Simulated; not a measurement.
**CoMo: what changed settings do**

The task: vary one input for CoMo at random, run each variation, and where one fails, undo its changes one group at a time.

Computed with an electronic-structure code (DFT PBE, scalar-relativistic, plane waves, PAW for the reference; the trials change it, as their inputs show, unless a step's input says otherwise).

4 further runs of the same task are left out: 1 that didn't finish, 3 set aside as unsound or not needed.

### Step 1. The structure to begin with

The structure is hexagonal, space group P-6m2 (No. 187). Conventional cell: a = 2.695 Å, b = 2.695 Å, c = 4.184 Å, α = 90.00°, β = 90.00°, γ = 120.00°. Co (site symmetry -6m2) is surrounded by 6 Mo at 2.61 Å and 6 Co at 2.69 Å. Around Mo (site symmetry -6m2) lie 6 Co at 2.61 Å and 6 Mo at 2.69 Å.

Coordinates:

```
CELL_PARAMETERS angstrom
2.69493 0.00000 0.00000
-1.34746 2.33388 0.00000
0.00000 0.00000 4.18362
ATOMIC_POSITIONS crystal
Co 0.66667 0.33333 0.50000
Mo 0.33333 0.66667 0.00000
```

The structure comes from the Materials Project (structure only); it is used as listed.

### Step 2. The reference input

File input.yaml:

```yaml
crystal:
  lattice:
    - [2.6949279053, 0.0, 0.0]
    - [-1.3474639526, 2.3338760273, 0.0]
    - [0.0, 0.0, 4.183618]
  atoms:
    - { symbol: Co, position: [0.66666667, 0.33333333, 0.5] }
    - { symbol: Mo, position: [0.33333333, 0.66666667, 0.0] }
basis:
  ecutwfc: 420
kpoints:
  mp_grid: { grid: [6, 6, 4] }
hamiltonian:
  xc: pbe
scf:
  occupations: { method: gaussian, width: 0.1 }
output:
  forces: true
  stress: true
  eigenvalues: true
```

Its results, from an earlier run: -5040.8797 eV/atom at zero smearing, pressure 0.48 GPa, largest force 0.000 eV/Å, no gap on the mesh, in 7 SCF cycles and 1.6 s.

Settings here are deliberately varied, not converged. Energies are extrapolated to zero smearing. Many trials also carry a cap on SCF cycles, which stays when other changes are undone.

### Step 3. Trial 1

File input.yaml:

```yaml
crystal:
  lattice:
    - [2.6949279053, 0.0, 0.0]
    - [-1.3474639526, 2.3338760273, 0.0]
    - [0.0, 0.0, 4.183618]
  atoms:
    - { symbol: Co, position: [0.6666666667, 0.3333333333, 0.5] }
    - { symbol: Mo, position: [0.3333333333, 0.6666666667, 0.0] }
basis:
  ecutwfc: "15 Ry"
kpoints:
  mp_grid: { kspacing: 0.99 }
hamiltonian:
  xc: pbe
scf:
  occupations: { method: gaussian, width: 0.0024 }
output:
  forces: true
  stress: true
  eigenvalues: true
magnetization:
  spin_polarized: true
  initial_magnetization: 1.0
```

Command:

```sh
> dft run input.yaml --threads 1 --pin off --max-ram 1331MiB --backend cpu --events-out ev --progress --plain --runs-dir out
```

What it wrote, shortened:

```text
Warning: basis.ecutwfc = 204.08539684490998 eV is below the records' recommended 420 eV, and the density's cutoff is lower with it unless basis.ecutrho_ratio is high enough to keep the records' density cutoff: compare with a run at a higher cutoff
Warning: RAYON_NUM_THREADS=1 ignored (pool sized by the plan → 1); use --threads N
[...]
Pseudopotentials: kind: paw
Pseudopotential: Co, paw, valence charge 17, recommended cutoff 420 eV (normal), Co.paw
Pseudopotential: Mo, paw, valence charge 14, recommended cutoff 420 eV (normal), Mo.paw
Functional definition: PBE
[...]
Crystal: 2 atoms, lattice volume = 26.313 Å³
Basis set: ecut = 204.08539684490998 eV, 183 PW (Γ), exchange–correlation on 30×30×40 points (8 copies of the dense FFT grid, shifted against one another)
Bands: 20, of which v1, the nominal top of the filled ones, is band 16 counted from 1 (15 counted from 0)
Symmetry: 12 space group operations
Space group: P-6m2 (ITA 187), of the structure as read, at distance tolerance 3.0e-5 Å
Magnetic group: BNS 187.209 (UNI 1439), of the structure as read, at distance tolerance 3.0e-5 Å
k-points: 6 of 18 (time reversal used)
[...]
Starting moments: Σ|m| = 1 μB on 2 of 2 sites
[...]
SCF iter   1: F=—  HF=-10066.181479 eV  |F-HF|=—  |Δ(HF+E_count)|=         —  Δρ=1.90e-1 (↑1.22e-1 ↓1.90e-1)  dr2=1.10e1  dr2_m=7.03e-1  M=1.000 μB ∫|m|=1.094 μB  β_m=0.30  ethr=3.10e-3  ⟨swp⟩=3.7  Hψ=906  notcnv=0
[...]
Starting moments: Σ|m| = 1 μB on 2 of 2 sites; this step starts from the density that it was given
[...]
SCF iter   2: F=-10060.027248 eV  HF=-10060.027248 eV  |F-HF|=1.71e-9  |Δ(HF+E_count)|=   4.66e-9  Δρ=2.76e-6 (↑2.75e-6 ↓2.76e-6)  dr2=3.23e-9  dr2_m=8.19e-10  M=0.444 μB ∫|m|=1.033 μB  ethr=4.96e-11  ⟨swp⟩=3.0  Hψ=703  notcnv=0
[...]
at 2 of the mixer's solves, all of them in the SCFs whose states led to this one, it left a direction of its history that read negative out of its fit and stepped the other way along it
SCF converged after 2 iterations
Magnetization: 0.4444 μB (15.7222 up, 15.2778 down)
Absolute magnetization: 1.0332 μB (∫|ρ↑−ρ↓|, with the PAW one-centre terms)
Spin contamination: 0.1454 ħ² per cell (⟨S²⟩ above its minimum at these occupations)
Per-site moments (μB) at R_I (Å): [(0.7338371110664231, 1.0753949918523074), (-0.1763334946853142, 1.0753949918523074)]
Free energy (F): -10060.027248 eV
[...]
E sigma→0 (E₀):  -10060.027172 eV
Entropy (-TS):   -0.000152 eV (-0.076 meV/atom)
Fermi energy:    19.802447 eV
[...]
--- Forces (eV/Å), atoms counted from 1 ---
  atom   1  Co    -0.00000000    -0.02459757     0.00000000
  atom   2  Mo     0.00000000     0.02459909     0.00000000
[...]
--- Stress (GPa, compression-positive) ---
       11.600787       0.000000       0.000000
        0.000000      11.891691       0.000000
        0.000000       0.000000      -9.222174
  P = ⅓ Tr σ = 4.7568 GPa (47.568 kbar)
--- Band table (eV; the first three rows and the last of 16) ---
  k-point 0 ↑: bands = ["-75.9686", "-42.4450", "-40.2820", "-40.2631", "-40.0533", "-16.0412", "-15.2893", "-15.2608", "12.4536", "14.9458", "17.6938", "17.8313", "18.2939", "18.6763", "18.6832", "18.8018", "18.8118", "21.6148", "22.2478", "22.2487"]
[...]
```

It took 11 s on 1 thread of an x86-64 CPU, shared host; peak memory 0.34 GiB.

The run converges in 33 SCF iterations on 8 irreducible k-points: energy 10.87 eV per atom above the reference, pressure 4.76 GPa, largest force 0.025 eV/Å, no gap on the mesh, cell moment 0.44 μB. It warns that the cutoff lies under the recommended one.

### Step 4. Trial 2

File input.yaml:

```yaml
crystal:
  lattice:
    - [2.7038812199, 0.0, 0.0]
    - [-1.3519406099, 2.3416298253, 0.0]
    - [0.0, 0.0, 4.1975171652]
  atoms:
    - { symbol: Co, position: [0.6666666667, 0.3333333333, 0.5] }
    - { symbol: Mo, position: [0.3333333333, 0.6666666667, 0.0] }
basis:
  ecutwfc: 260
kpoints:
  mp_grid: { grid: [3, 3, 1] }
hamiltonian:
  xc: 3
  dispersion: vdw-df
scf:
  occupations: { method: gaussian, width: 0.1 }
  max_iter: 92
output:
  forces: true
  stress: true
  eigenvalues: true
dielectric:
  field_mesh: kpoints
```

Command:

```sh
> dft run input.yaml --threads 1 --pin off --max-ram 1331MiB --backend cpu --events-out ev --progress --plain --runs-dir out
```

What it wrote:

```text
Error: YAML parse error: error: line 14 column 7: hamiltonian.xc: expected a functional name (`lda`, `pbe`, `pbesol`, `rpbe`, `revpbe`, `blyp`, `pbe0`, `revpbe0`, `b3lyp`, `b3lyp5`, `hse06`, `wpbeh`, `hiss`, `lc_wpbe`, `cam_b3lyp`, `hf`, `r2scan`, `r2scanh`, `r2scan0`, `r2scan50`), a composition map {exchange, correlation, exx}, a preset with keys of its own {preset, exchange, correlation, exx}, or a text {text, parameters, exx} or {name, parameters, exx}, got a number
  --> <input>:14:7
   |
12 |   mp_grid: { grid: [3, 3, 1] }
13 | hamiltonian:
14 |   xc: 3
   |       ^ hamiltonian.xc: expected a functional name (`lda`, `pbe`, `pbesol`, `rpbe`, `revpbe`, `blyp`, `pbe0`, `revpbe0`, `b3lyp`, `b3lyp5`, `hse06`, `wpbeh`, `hiss`, `lc_wpbe`, `cam_b3lyp`, `hf`, `r2scan`, `r2scanh`, `r2scan0`, `r2scan50`), a composition map {exchange, correlation, exx}, a preset with keys of its own {preset, exchange, correlation, exx}, or a text {text, parameters, exx} or {name, parameters, exx}, got a number
15 |   dispersion: vdw-df
16 | scf:
   |
```

Wall time 0.02 s (1 thread, shared host); peak memory 0.05 GiB.

The program refuses the input.

### Step 5. Trial 2, with the functional set back

input.yaml: that of step 4 with these lines changed.

```diff
@@ -13,3 +13,3 @@
 hamiltonian:
-  xc: 3
+  xc: pbe
   dispersion: vdw-df
```

Command:

```sh
> dft run input.yaml --threads 1 --pin off --max-ram 1331MiB --backend cpu --events-out ev --progress --plain --runs-dir out
```

What it wrote:

```text
Error: YAML parse error: error: line 15 column 15: hamiltonian.dispersion: `vdw-df` is not `none`, `rvv10`, `d3bj`, `d3bjatm`, `d4` or a map `{method: …, s8: …, a1: …, a2_bohr: …}` (numbers without units, a2 in bohr) or `{method: …, functional: …}`
  --> <input>:15:15
   |
13 | hamiltonian:
14 |   xc: pbe
15 |   dispersion: vdw-df
   |               ^ hamiltonian.dispersion: `vdw-df` is not `none`, `rvv10`, `d3bj`, `d3bjatm`, `d4` or a map `{method: …, s8: …, a1: …, a2_bohr: …}` (numbers without units, a2 in bohr) or `{method: …, functional: …}`
16 | scf:
17 |   occupations: { method: gaussian, width: 0.1 }
   |
```

Wall time 0.02 s (1 thread, shared host); peak memory 0.05 GiB.

The program refuses the input.

### Step 6. Trial 2, with the dispersion correction set back

input.yaml: that of step 5 with these lines changed.

```diff
@@ -14,3 +14,2 @@
   xc: pbe
-  dispersion: vdw-df
 scf:
```

Command:

```sh
> dft run input.yaml --threads 1 --pin off --max-ram 1331MiB --backend cpu --events-out ev --progress --plain --runs-dir out
```

What it wrote:

```text
Error: dielectric: with output.stress: true / relax.cell: / md.ensemble: npt_langevin / elastic: — a dielectric run assembles no stress — the request is not carried onto its reference SCF, so the run would end without the tensor the deck asked for; drop the stress request and compute the stress in a separate scf run of the same crystal
```

It took 0.02 s on 1 thread, shared host; peak memory 0.05 GiB.

The program refuses the input.

### Step 7. Trial 2, with the task set back

input.yaml: that of step 6 with these lines changed.

```diff
@@ -21,3 +21 @@
   eigenvalues: true
-dielectric:
-  field_mesh: kpoints
```

Command:

```sh
> dft run input.yaml --threads 1 --pin off --max-ram 1331MiB --backend cpu --events-out ev --progress --plain --runs-dir out
```

What it wrote, shortened:

```text
Warning: basis.ecutwfc = 260 eV is below the records' recommended 420 eV, and the density's cutoff is lower with it unless basis.ecutrho_ratio is high enough to keep the records' density cutoff: compare with a run at a higher cutoff
Warning: RAYON_NUM_THREADS=1 ignored (pool sized by the plan → 1); use --threads N
[...]
Pseudopotentials: kind: paw
Pseudopotential: Co, paw, valence charge 17, recommended cutoff 420 eV (normal), Co.paw
Pseudopotential: Mo, paw, valence charge 14, recommended cutoff 420 eV (normal), Mo.paw
Functional definition: PBE
[...]
Crystal: 2 atoms, lattice volume = 26.577 Å³
Basis set: ecut = 260 eV, 263 PW (Γ), exchange–correlation on 30×30×48 points (8 copies of the dense FFT grid, shifted against one another)
Bands: 20, of which v1, the nominal top of the filled ones, is band 16 counted from 1 (15 counted from 0)
Symmetry: 12 space group operations
Space group: P-6m2 (ITA 187), of the structure as read, at distance tolerance 3.0e-5 Å
k-points: 3 of 9 (time reversal used)
[...]
SCF iter   1: F=—  HF=-10079.602803 eV  |F-HF|=—  |Δ(HF+E_count)|=         —  Δρ=5.00e-2  dr2=2.01e-1  ethr=1.77e-3  ⟨swp⟩=4.7  Hψ=227  notcnv=0
[...]
SCF iter   7: F=-10079.413917 eV  HF=-10079.413917 eV  |F-HF|=1.55e-10  |Δ(HF+E_count)|=   6.31e-8  Δρ=5.24e-6  dr2=3.20e-9  ethr=3.23e-10  ⟨swp⟩=5.3  Hψ=205  notcnv=0
[...]
SCF converged after 7 iterations
Free energy (F): -10079.413917 eV
[...]
E sigma→0 (E₀):  -10079.396072 eV
Entropy (-TS):   -0.035689 eV (-17.845 meV/atom)
Fermi energy:    19.341672 eV
[...]
--- Forces (eV/Å), atoms counted from 1 ---
  atom   1  Co     0.00000000     0.00000000     0.00000000
  atom   2  Mo    -0.00000000    -0.00000000     0.00000000
[...]
--- Stress (GPa, compression-positive) ---
        8.285016      -0.000000       0.000000
        0.000000       8.285016       0.000000
        0.000000       0.000000     -17.943937
  P = ⅓ Tr σ = -0.4580 GPa (-4.580 kbar)
--- Band table (eV) ---
  k-point 0: bands = ["-75.3406", "-41.3999", "-38.7476", "-38.7476", "-38.7281", "-15.3340", "-14.6452", "-14.6452", "12.0787", "14.8607", "18.1207", "18.1207", "18.4132", "18.8351", "18.8351", "19.0183", "19.0183", "21.2082", "22.4916", "22.4916"]
[...]
```

Run time: 0.75 s. Hardware: 1 thread of an x86-64 CPU, shared host; peak memory 0.31 GiB.

The run converges in 7 SCF iterations on 3 irreducible k-points: energy 1.18 eV per atom above the reference, pressure -0.46 GPa, no gap on the mesh. It warns that the cutoff lies under the recommended one.

### Step 8. Trial 3

File input.yaml:

```yaml
crystal:
  lattice:
    - [2.6949279053, 0.0, 0.0]
    - [-1.3474639526, 2.3338760273, 0.0]
    - [0.0, 0.0, 4.183618]
  atoms:
    - { symbol: Co, position: [0.6666666667, 0.3333333333, 0.5] }
    - { symbol: Mo, position: [0.3333333333, 0.6666666667, 0.0] }
basis:
  ecutwfc: 40
kpoints:
  mp_grid: { grid: [7, 4, 2] }
hamiltonian:
  xc: rpbe
  hubbard: { sites: [{ species: Co, l: d, u_eff: 8.7 }] }
scf:
  occupations: { method: gaussian, width: 0.1 }
  max_iter: 65
output:
  forces: true
  stress: true
  eigenvalues: true
  dos: { projected: true }
```

Command:

```sh
> dft run input.yaml --threads 1 --pin off --max-ram 1331MiB --backend cpu --events-out ev --progress --plain --runs-dir out
```

What it wrote:

```text
Error: inconsistent input (basis.ecutwfc, kpoints): the smallest per-k basis holds n_pw = 11 plane waves (k-point 16, counted from 0 among those solved) but the deck needs at least 17 band(s) per channel, and no run solves more bands than the smallest per-k basis has plane waves; raise basis.ecutwfc until the smallest per-k basis, which caps the automatic band count, holds at least 17 plane waves
```

It took 0.39 s on 1 thread, shared host; peak memory 0.1 GiB.

The program refuses the input.

### Step 9. Trial 3, with the wavefunction cutoff set back

input.yaml: that of step 8 with these lines changed.

```diff
@@ -9,3 +9,3 @@
 basis:
-  ecutwfc: 40
+  ecutwfc: 420
 kpoints:
```

Command:

```sh
> dft run input.yaml --threads 1 --pin off --max-ram 1331MiB --backend cpu --events-out ev --progress --plain --runs-dir out
```

What it wrote, shortened:

```text
Warning: crystal.symmetry: narrowed to the stabiliser of the k-point mesh — unitary ops 12 → 2; excluded 10 operations that carry a point of the 7×4×2 mesh (shift [0, 0, 0]) off the mesh (the run samples exactly the mesh kpoints.mp_grid names, as under crystal.symmetry.detect: false, and [...]
Warning: RAYON_NUM_THREADS=1 ignored (pool sized by the plan → 1); use --threads N
Co: projections on atomic orbitals take those of the free atom [Ne] 3s2 3p6 3d7 4s2, of charge +0.00 (hamiltonian.pseudopotentials.projection_atoms); the dataset's partial waves leave at most 1.4e-6 of an orbital's norm unspanned inside its sphere
Mo: projections on atomic orbitals take those of the free atom [Ar 3d10] 4s2 4p6 4d5 5s1, of charge +0.00 (hamiltonian.pseudopotentials.projection_atoms); the dataset's partial waves leave at most 6.0e-6 of an orbital's norm unspanned inside its sphere
[...]
Pseudopotentials: kind: paw
Pseudopotential: Co, paw, valence charge 17, recommended cutoff 420 eV (normal), Co.paw
[...]
SCF converged after 43 iterations
Stability not told: the lowest value that the SCF's own minimisation read on its close, 5.2e-2 (residual 1.5e-3), is positive but too near zero to vouch for directions that it does not look along, and a probe of this close did not settle it: no lower mode is shown, and none is ruled out
Free energy (F): -10087.427216 eV
[...]
E sigma→0 (E₀):  -10087.421970 eV
Entropy (-TS):   -0.010492 eV (-5.246 meV/atom)
Fermi energy:    20.381509 eV
[...]
--- Forces (eV/Å), atoms counted from 1 ---
  atom   1  Co     0.30030060     0.19436515     0.00000000
  atom   2  Mo    -0.30030498    -0.19436330     0.00000000
[...]
--- Stress (GPa, compression-positive) ---
       28.329556       2.897987       0.000000
        2.898071      23.552067       0.000000
        0.000000       0.000000      44.456260
  P = ⅓ Tr σ = 32.1126 GPa (321.126 kbar)
--- Band table (eV; the first three rows and the last of 30) ---
  k-point 0: bands = ["-74.2248", "-40.4039", "-38.7397", "-36.8342", "-36.7102", "-14.6778", "-13.6126", "-13.5372", "12.2552", "14.4210", "14.5916", "15.4509", "17.0257", "17.4774", "19.9458", "19.9632", "21.5790", "21.7557", "23.0363", "23.1245"]
[...]
Occupation matrices written to <dir>
```

It took 22 s on 1 thread of an x86-64 CPU, shared host; peak memory 0.38 GiB.

The run converges in 43 SCF iterations on 30 irreducible k-points: pressure 32.11 GPa, largest force 0.358 eV/Å, no gap on the mesh. It warns that the count of filled bands differs between k-points; that the mesh lowers the symmetry. Under a U the state reached may not be the lowest. Forces of this functional on these PAW sets can be off by 10 %.

### Step 10. Trial 4

input.yaml: that of step 2 with these lines changed.

```diff
@@ -6,4 +6,5 @@
   atoms:
-    - { symbol: Co, position: [0.66666667, 0.33333333, 0.5] }
-    - { symbol: Mo, position: [0.33333333, 0.66666667, 0.0] }
+    - { symbol: Co, position: [0.6666666667, 0.3333333333, 0.5] }
+    - { symbol: Mo, position: [0.3333333333, 0.6666666667, 0.0] }
+total_charge: 0.25
 basis:
@@ -20 +21,2 @@
   eigenvalues: true
+  dos: { method: smearing }
```

Command:

```sh
> dft run input.yaml --threads 1 --pin off --max-ram 1331MiB --backend cpu --events-out ev --progress --plain --runs-dir out
```

What it wrote, shortened:

```text
[...]
SCF converged after 9 iterations
Free energy (F): -10086.736832 eV
[...]
E sigma→0 (E₀):  -10086.728334 eV
Entropy (-TS):   -0.016996 eV (-8.498 meV/atom)
Fermi energy:    19.846979 eV
[...]
--- Forces (eV/Å), atoms counted from 1 ---
  atom   1  Co     0.00000000     0.00000000     0.00000000
  atom   2  Mo    -0.00000000    -0.00000000     0.00000000
[...]
--- Stress (GPa, compression-positive) ---
        7.511673       0.000000       0.000000
        0.000000       7.511673       0.000000
        0.000000       0.000000       8.248625
  P = ⅓ Tr σ = 7.7573 GPa (77.573 kbar)
--- Band table (eV; the first three rows and the last of 21) ---
  k-point 0: bands = ["-74.8737", "-40.9981", "-38.2556", "-38.0305", "-38.0305", "-15.0920", "-14.2409", "-14.2409", "12.3586", "15.2012", "18.5825", "18.5825", "18.7569", "19.0314", "19.0314", "19.4359", "19.4359", "21.4958", "22.7986", "22.7986"]
[...]
```

Wall time 2.3 s (1 thread of an x86-64 CPU, shared host); peak memory 0.36 GiB.

The run converges in 9 SCF iterations on 21 irreducible k-points: pressure 7.76 GPa (with the neutralising background of the charged cell), no gap on the mesh.

### Step 11. The trials side by side

```
trial                                                                                                 keys drawn  first outcome                                             set back  last run, energy against the reference (per atom)  its CPU time
    1                                  the wavefunction cutoff, the k-points, the occupations, the spin settings      converged                                                 none                                           10.87 eV          10 s
    2  the structure, the dispersion correction, the wavefunction cutoff, the k-points, the task, the functional        refused  the functional, the dispersion correction, the task                                            1.18 eV        0.71 s
    3                          the Hubbard term, the wavefunction cutoff, the k-points, the task, the functional        refused                              the wavefunction cutoff                                                n/a          22 s
    4                                                                                       the charge, the task      converged                                                 none                                                n/a         2.2 s
```

Of the 4 drawn inputs in this table 2 converged at once. Energies (at zero smearing) are compared only where functional, U, dispersion, potentials, charge, fields and number of atoms are the reference's. Settings here are deliberately varied, not converged.
